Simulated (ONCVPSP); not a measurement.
# Pseudopotential generation for copper: ONCV, LDA (Perdew-Wang 92)

Do these settings give a usable potential? It is generated, then checked for transferability, scattering, ghosts and hardness.

The numbers are computed with ONCVPSP 4.0.1.1 (patched build) (LDA (Perdew-Wang 92), scalar-relativistic, spin-unpolarised reference atom).

### Step 1. The design

Typed settings, in words:

* element: copper (Cu, Z = 29)
* type: optimised norm-conserving Vanderbilt (ONCV)
* frozen core: [Ar]
* valence charge: 11
* reference configuration: 3d10 4s1
* partial waves: 4s: rc 1.80 bohr, ncon 3, nbas 7, qcut 3 1/bohr, 2 projectors, debl 0.5 Ha; p scattering state at 0.4 Ha: rc 1.60 bohr, ncon 3, nbas 8, qcut 5.9 1/bohr, 2 projectors, debl 3.1 Ha; 3d: rc 1.10 bohr, ncon 3, nbas 7, qcut 16.7 1/bohr, 3 projectors, debl 2.2 Ha
* local potential: polynomial inside 1.05 bohr (lpopt 5, dvloc0 3 Ha)
* core correction: Teter function, fcfact 4.75, rcfact 1

### Step 2. Generating the potential

Input file Cu.dat:

```
# ATOM AND REFERENCE CONFIGURATION
# atsym  z   nc   nv     iexc    psfile
  Cu 29.00    5    2  -001012      upf
#
#   n    l    f
    1    0    2.00
    2    0    2.00
    2    1    6.00
    3    0    2.00
    3    1    6.00
    3    2   10.00
    4    0    1.00
#
# PSEUDOPOTENTIAL AND OPTIMIZATION
# lmax
    2
#
#   l,   rc,      ep,       ncon, nbas, qcut
    0    1.80    0.00    3    7    3.00
    1    1.60    0.40    3    8    5.90
    2    1.10    0.00    3    7   16.70
#
# LOCAL POTENTIAL
# lloc, lpopt,  rc(5),   dvloc0
    4    5    1.05    3.00
#
# VANDERBILT-KLEINMAN-BYLANDER PROJECTORs
# l, nproj, debl
    0    2    0.50
    1    2    3.10
    2    3    2.20
#
# MODEL CORE CHARGE
# icmod, fcfact, rcfact
    3    4.75    1.00
#
# LOG DERIVATIVE ANALYSIS
# epsh1, epsh2, depsh
   -2.00    5.00    0.02
#
# OUTPUT GRID
# rlmax, drl
    6.00    0.01
#
# TEST CONFIGURATIONS
# ncnf
    4
# nvcnf
#   n    l    f
    2
    3    2   10.00
    4    0    0.00
#
    2
    3    2    9.00
    4    0    0.00
#
    2
    3    2    8.00
    4    0    0.00
#
    2
    3    2   10.00
    4    0    0.50
#
```

The run is started by

```
oncvpsp.x < Cu.dat > Cu.out
```

What the program wrote to Cu.out (without the consistency checks and plot data):

```text
ONCVPSP  (Optimized Norm-Conservinng Vanderbilt PSeudopotential)
scalar-relativistic version 4.0.1.1, modified

#   n    l    f        energy (Ha)
    1    0    2.00    -3.2461996E+02
    2    0    2.00    -3.8968717E+01
    2    1    6.00    -3.3678021E+01
    3    0    2.00    -4.1949477E+00
    3    1    6.00    -2.6471307E+00
    3    2   10.00    -1.9566612E-01
    4    0    1.00    -1.7853985E-01

Reference configufation results
  iterations    39
  all-electron total energy (Ha)   -1.65226354D+03

Begin loop to  construct optimized pseudo wave functions
and semi-local pseudopoentials for all angular momenta

   Wellstate for l =  0  n =  5
     eigenvalue =   0.3215
     asymptotic potential =   0.8215
     half-point radius =  6.3953

Calculating optimized projector #   1

 for l=   0

    Fraction of norm inside rc  0.164964
    Optimizing pswf for qcut=   3.00 a_B^-1,  ecut=   4.49 Ha
    Residual kinetic energy error=  1.92D-03 Ha

    Energy error per electron        Cutoff
         Ha          eV             Ha
         0.01000     0.27211        2.91
         0.00100     0.02721        5.66
         0.00010     0.00272       33.13
         0.00001     0.00027       51.83

Calculating optimized projector #   2

 for l=   0

    Fraction of norm inside rc  0.109119
    Optimizing pswf for qcut=   3.00 a_B^-1,  ecut=   4.49 Ha
    Residual kinetic energy error=  2.43D-03 Ha

    Energy error per electron        Cutoff
         Ha          eV             Ha
         0.01000     0.27211        3.13
         0.00100     0.02721        6.08
         0.00010     0.00272       50.47
         0.00001     0.00027       79.78

   Wellstate for l =  1  n =  5
     eigenvalue =   0.4000
     asymptotic potential =   0.9000
     half-point radius =  7.2385

   Wellstate for l =  1  n =  6
     eigenvalue =   3.5000
     asymptotic potential =   4.0000
     half-point radius =  3.3461

Calculating optimized projector #   1

 for l=   1

    Fraction of norm inside rc  0.048974
    Optimizing pswf for qcut=   5.91 a_B^-1,  ecut=  17.47 Ha
    Residual kinetic energy error=  1.14D-04 Ha

    Energy error per electron        Cutoff
         Ha          eV             Ha
         0.01000     0.27211        1.45
         0.00100     0.02721       11.59
         0.00010     0.00272       18.61
         0.00001     0.00027       97.03

Calculating optimized projector #   2

 for l=   1

    Fraction of norm inside rc  0.119443
    Optimizing pswf for qcut=   5.91 a_B^-1,  ecut=  17.47 Ha
    Residual kinetic energy error=  1.23D-02 Ha

    Energy error per electron        Cutoff
         Ha          eV             Ha
         0.01000     0.27211       18.29
         0.00100     0.02721       92.56
         0.00010     0.00272      152.14

   Wellstate for l =  2  n =  5
     eigenvalue =   2.0043
     asymptotic potential =   2.5043
     half-point radius =  3.5831

   Wellstate for l =  2  n =  5
     eigenvalue =   4.2043
     asymptotic potential =   4.7043
     half-point radius =  2.3896

Calculating optimized projector #   1

 for l=   2

    Fraction of norm inside rc  0.655505
    Optimizing pswf for qcut=  16.70 a_B^-1,  ecut= 139.44 Ha
    Residual kinetic energy error=  6.75D-06 Ha

    Energy error per electron        Cutoff
         Ha          eV             Ha
         0.01000     0.27211       79.22
         0.00100     0.02721       95.43
         0.00010     0.00272      109.87
         0.00001     0.00027      126.38

Calculating optimized projector #   2

 for l=   2

    Fraction of norm inside rc  0.056647
    Optimizing pswf for qcut=  16.70 a_B^-1,  ecut= 139.44 Ha
    Residual kinetic energy error=  1.74D-08 Ha

    Energy error per electron        Cutoff
         Ha          eV             Ha
         0.01000     0.27211       68.35
         0.00100     0.02721       87.49
         0.00010     0.00272      103.05
         0.00001     0.00027      115.47

Calculating optimized projector #   3

 for l=   2

    Fraction of norm inside rc  0.079512
    Optimizing pswf for qcut=  16.70 a_B^-1,  ecut= 139.44 Ha
    Residual kinetic energy error=  8.20D-08 Ha

    Energy error per electron        Cutoff
         Ha          eV             Ha
         0.01000     0.27211       77.22
         0.00100     0.02721       95.49
         0.00010     0.00272      110.16
         0.00001     0.00027      122.09

Construct Vanderbilt / Kleinmman-Bylander projectors

B matrix Hermiticity error, ll=   0
   1   2    1.3551E-05

  Orthonormal projector coefficients  7.9078E+00  1.9496E+00

B matrix Hermiticity error, ll=   1
   1   2    9.9184E-05

  Orthonormal projector coefficients -7.3707E+00  2.4495E+00

B matrix Hermiticity error, ll=   2
   1   2   -2.3318E-04
   1   3   -5.1037E-04
   2   3   -1.1532E-04

  Orthonormal projector coefficients -2.4923E+01 -1.0271E+01 -1.8478E+00

Model core correction analysis
  based on d2Exc/dn_idn_j

d2excae - all-electron derivatives

   -2.406293D-02   -7.434485D-03
   -7.431552D-03   -3.348891D-02

d2excps - pseudofunction derivatives with no core correction

   -4.065011D-02   -8.160070D-03
   -8.157116D-03   -3.408188D-02

rms 2nd derivative error    8.314732E-03

rmatch, rhocmatch    0.9114    8.8141

Teter function model core charge with specified parameters

d2excps - pseudofunction derivatives with core correction

   -3.478530D-02   -8.073169D-03
   -8.070203D-03   -3.407726D-02

rms 2nd derivative error    5.388210E-03

Pseudoatom total energy  -49.804949

Diagnostic tests using Vanderbilt-Kleinman-Bylander pseudopotentials
  1 or more projectors used as specified by nproj input data

   l    rcore       rmatch      e in        delta e   norm test  slope test

   0   1.8024813   1.8572085  -0.1785398   0.0000178   1.0000447   0.9997847
   0   1.8024813   1.8572085   0.3214601   0.0002544   0.9999209   0.9999209

   1   1.6088262   1.6576736   0.4000000  -0.0005735   1.0008711   1.0008711
run_diag: lschvkbbe ERROR   2   2   1  60  3.50000000E+00  3.10000000E+00
   1   1.6088262   1.6576736   3.5000000  -0.4000000   0.2434990   0.3681411

   2   1.1036626   1.1371722  -0.1956661  -0.0000079   1.0001437   1.0001416
   2   1.1036626   1.1371722   2.0043339   0.0000043   1.0003614   1.0003614
   2   1.1036626   1.1371722   4.2043339   0.0001049   1.0004018   1.0004018

 Testing for bound ghosts
   n   l    E NL Schr. Eq   E Basis Diag.   E Cutoff

   1   0       -0.178522       -0.153066     57.16

       1                       -0.998535    115.60  WARNING - GHOST(-)
   2   1       -0.028466        0.109588    115.60

   3   2       -0.195674       -0.180238    282.66

 Testing for highly-localized positive-energy ghosts
       l    <radius>/rc     E Basis Diag.   E Cutoff

       0        0.259669        0.592374     57.16  WARNING - GHOST(+)

Test configuration 0

   n   l     f        eae           eps        diff
   1   0  2.0000 -324.61996195
   2   0  2.0000  -38.96871653
   2   1  6.0000  -33.67802090
   3   0  2.0000   -4.19494765
   3   1  6.0000   -2.64713068
   3   2 10.0000   -0.19566612   -0.19567404   -7.92D-06
   4   0  1.0000   -0.17853985   -0.17852207    1.78D-05

    Total energies and differences
      AE_ref= -1.65226354D+03  AE_tst= -1.65226354D+03  dif=  0.00D+00
      PS_ref= -4.98049490D+01  PS_tst= -4.98049490D+01  dif= -8.17D-13
      PSP excitation error=  8.17D-13

Test configuration 1

   n   l     f        eae           eps        diff
   1   0  2.0000 -324.93950587
   2   0  2.0000  -39.27851046
   2   1  6.0000  -33.98869132
   3   0  2.0000   -4.51415194
   3   1  6.0000   -2.96742625
   3   2 10.0000   -0.51474213   -0.51315188    1.59D-03

    Total energies and differences
      AE_ref= -1.65226354D+03  AE_tst= -1.65195377D+03  dif=  3.10D-01
      PS_ref= -4.98049490D+01  PS_tst= -4.94948878D+01  dif=  3.10D-01
      PSP excitation error= -2.98D-04

Test configuration 2

   n   l     f        eae           eps        diff
   1   0  2.0000 -325.56606652
   2   0  2.0000  -39.91728589
   2   1  6.0000  -34.62600406
   3   0  2.0000   -5.13741963
   3   1  6.0000   -3.58579148
   3   2  9.0000   -1.10195248   -1.10259499   -6.43D-04

    Total energies and differences
      AE_ref= -1.65226354D+03  AE_tst= -1.65115671D+03  dif=  1.11D+00
      PS_ref= -4.98049490D+01  PS_tst= -4.86988520D+01  dif=  1.11D+00
      PSP excitation error=  7.33D-04

Test configuration 3

psatom: WARNING lschvkbb convergence error n,l,iter=   3   2   3
ea(ii),et,emin,emax -1.956740E-01 -2.152414E-01 -2.152414E-01 -2.152414E-01
run_config: WARNING for fully non-local PS atom, stg. 1
 WARNING no output for configuration 4

Test configuration 4

   n   l     f        eae           eps        diff
   1   0  2.0000 -324.77185203
   2   0  2.0000  -39.11635318
   2   1  6.0000  -33.82604311
   3   0  2.0000   -4.34683201
   3   1  6.0000   -2.79953617
   3   2 10.0000   -0.34780637   -0.34716678    6.40D-04
   4   0  0.5000   -0.30830996   -0.30860321   -2.93D-04

    Total energies and differences
      AE_ref= -1.65226354D+03  AE_tst= -1.65214225D+03  dif=  1.21D-01
      PS_ref= -4.98049490D+01  PS_tst= -4.96836390D+01  dif=  1.21D-01
      PSP excitation error= -2.85D-05
```

Run time: 2.8 s. Hardware: 1 thread of AMD EPYC 9R45, shared host.

All-electron and pseudo partial waves u(r) = r·R(r), from the program's wave files:

```
r (bohr)    4s AE   4s PS   3d AE   3d PS
   0.090   0.0648  0.0104  0.0820  0.0207
   0.180   0.1484  0.0212  0.3253  0.1445
   0.270   0.0204  0.0330  0.5874  0.3902
   0.360  -0.1346  0.0466  0.7869  0.6831
   0.450  -0.2312  0.0631  0.9077  0.9178
   0.540  -0.2570  0.0832  0.9617  1.0340
   0.630  -0.2277  0.1074  0.9684  1.0419
   0.720  -0.1631  0.1356  0.9450  0.9898
   0.810  -0.0798  0.1672  0.9045  0.9224
   0.900   0.0106  0.2015  0.8552  0.8595
   0.990   0.1005  0.2380  0.8026  0.8029
   1.080   0.1855  0.2763  0.7497  0.7496
   1.170   0.2633  0.3165  0.6983  0.6982
   1.260   0.3327  0.3586  0.6495  0.6494
   1.350   0.3934  0.4022  0.6036  0.6036
   1.440   0.4455  0.4458  0.5609  0.5608
   1.530   0.4896  0.4875  0.5213  0.5212
   1.620   0.5262  0.5247  0.4847  0.4846
   1.710   0.5560  0.5556  0.4508  0.4508
   1.800   0.5796  0.5795  0.4196  0.4196
   1.890   0.5976  0.5976  0.3909  0.3908
   1.980   0.6108  0.6108  0.3643  0.3643
   2.070   0.6197  0.6197  0.3398  0.3398
   2.160   0.6247  0.6247  0.3172  0.3171
   2.250   0.6265  0.6264  0.2962  0.2962
   2.340   0.6253  0.6252  0.2768  0.2768
```

Densities times 4π (e/bohr³); a dash where the program caps the true core:

```csv
r (bohr),pseudo valence,true core,model core
0.090,0.5437,–,40.59
0.270,20.9,–,31.65
0.450,41.62,54.53,19
0.630,27.39,32.59,8.527
0.810,13.02,14.81,2.702
0.990,6.637,5.79,0.5345
1.170,3.636,2.143,0.04708
1.350,2.088,0.7803,9.733e-05
1.530,1.262,0.284,0.000874
1.710,0.8005,0.104,0.0001366
1.890,0.5276,0.03849,1.719e-05
2.070,0.359,0.01439,3.024e-05
2.250,0.2508,0.005435,4.714e-07
```

### Step 3. Transferability, from the output's test configurations

1 test gave no usable energy difference (3d8 4s0).

Energies count from the reference configuration 3d10 4s1; the error is all-electron less pseudo.

```csv
valence configuration,charge,ΔE all-electron (eV),error AE − PS (meV)
3d10 4s0,+1,8.429,-8.1
3d9 4s0,+2,30.118,+20
3d10 4s0.5,+0.5,3.300,-0.8
```

### Step 4. Does it scatter like the atom?

Taken from the files of the generation run. The phase is arctan(r·R′/R) of the radial function R, unwrapped, with energies in Ha. A pole is an energy at which the radial function vanishes at the test radius. The pseudo phase is shifted by a multiple of π to meet the all-electron one at the reference energy. Levels narrower than the energy grid can be missing from the poles. The last column is the largest difference on the grid between −0.5 and +0.5 Ha.

| channel | radius (bohr) | reference (Ha) | poles AE | poles PS | window around the reference with phases within 0.05 rad (Ha) | largest difference near zero (rad) |
| --- | --- | --- | --- | --- | --- | --- |
| s | 1.82 | -0.18 | 2.80 | 0.56, 2.82 | below 0.6 | 0.000 |
| p | 1.63 | 0.40 | none | -0.96 | above -0.5 | 0.030 |
| d | 1.12 | -0.20 | 1.30 | 1.30 | the whole range | 0.000 |

Phases (rad) along the scan:

| E (Ha) | p AE | p PS | d AE | d PS |
| --- | --- | --- | --- | --- |
| -1.98 | 1.327 | 4.274 | 0.606 | 0.606 |
| -1.62 | 1.251 | 4.194 | 0.358 | 0.358 |
| -1.26 | 1.178 | 3.967 | -0.004 | -0.004 |
| -0.90 | 1.095 | 1.387 | -0.440 | -0.440 |
| -0.54 | 0.984 | 1.040 | -0.822 | -0.822 |
| -0.18 | 0.823 | 0.839 | -1.091 | -1.091 |
| 0.18 | 0.570 | 0.572 | -1.271 | -1.271 |
| 0.54 | 0.177 | 0.176 | -1.397 | -1.397 |
| 0.90 | -0.312 | -0.307 | -1.490 | -1.490 |
| 1.26 | -0.719 | -0.713 | -1.564 | -1.564 |
| 1.62 | -0.984 | -0.979 | -1.627 | -1.627 |
| 1.98 | -1.149 | -1.146 | -1.683 | -1.683 |
| 2.34 | -1.258 | -1.256 | -1.736 | -1.736 |
| 2.70 | -1.335 | -1.334 | -1.789 | -1.789 |
| 3.06 | -1.392 | -1.392 | -1.845 | -1.845 |
| 3.42 | -1.437 | -1.437 | -1.907 | -1.907 |
| 3.78 | -1.473 | -1.473 | -1.979 | -1.979 |
| 4.14 | -1.504 | -1.503 | -2.066 | -2.066 |
| 4.50 | -1.531 | -1.530 | -2.176 | -2.176 |
| 4.86 | -1.555 | -1.553 | -2.320 | -2.320 |

### Step 5. Convergence and ghost test

From the same output: the cutoffs (Ha) at which the residual kinetic energy of the hardest occupied pseudo-wave falls to 1 and 0.1 mHa per electron are 95 Ha and 110 Ha.

The program's own ghost test: GHOST(-) flagged for p at -27.2 eV; GHOST(+) flagged for s at 16.1 eV.

Cutoff (Ha) at which the first wave of each channel reaches a given error (Ha per electron):

```csv
error,s,p,d
1.0e-02,2.9,1.4,79.2
3.2e-03,4.0,3.1,87.5
1.0e-03,5.7,11.6,95.4
3.2e-04,12.4,14.7,102.9
1.0e-04,33.1,18.6,109.9
3.2e-05,39.5,74.7,116.7
1.0e-05,51.8,97.0,126.4
```

### Step 6. Summary of results

| quantity | value |
| --- | --- |
| cutoffs for 1 and 0.1 mHa per electron, occupied waves | 95 Ha and 110 Ha |
| bound ghosts | p at -27.17 eV |
| GHOST(+) flags | s at 16 eV |
| largest test error (AE − PS) | +20 meV, for 3d9 4s0 (1 test unsolved) |
| largest phase difference near zero energy, channels read | 0.030 rad |
| rms error of d²Exc/dn², without and with the model core | 8.31 and 5.39 mHa |

A bound ghost (p) makes it unfit for use: electrons can fall into a state that the atom doesn't have. By total energies transferability is good where solved: the largest error is 20 meV on 30.1 eV, for 3d9 4s0. Atomic tests can pass in spite of a ghost, since they solve only for the levels asked. Of the tests 1 gave no usable energy difference, which is a warning in itself. It counts as very hard, with 95 Ha needed at the looser tolerance. At the looser tolerance the 3d wave is the slowest; 4s needs 6 Ha. Near zero energy the phases of the channels with partial waves agree within 0.030 rad. The pseudo curves have poles with no partner nearby in the atom's: s at 0.56 Ha, p at -0.96 Ha. At positive energy that is a spurious or a displaced resonance. The program also flags highly localised states, GHOST(+) (s). These are tests on the free atom; a crystal test is still owed.
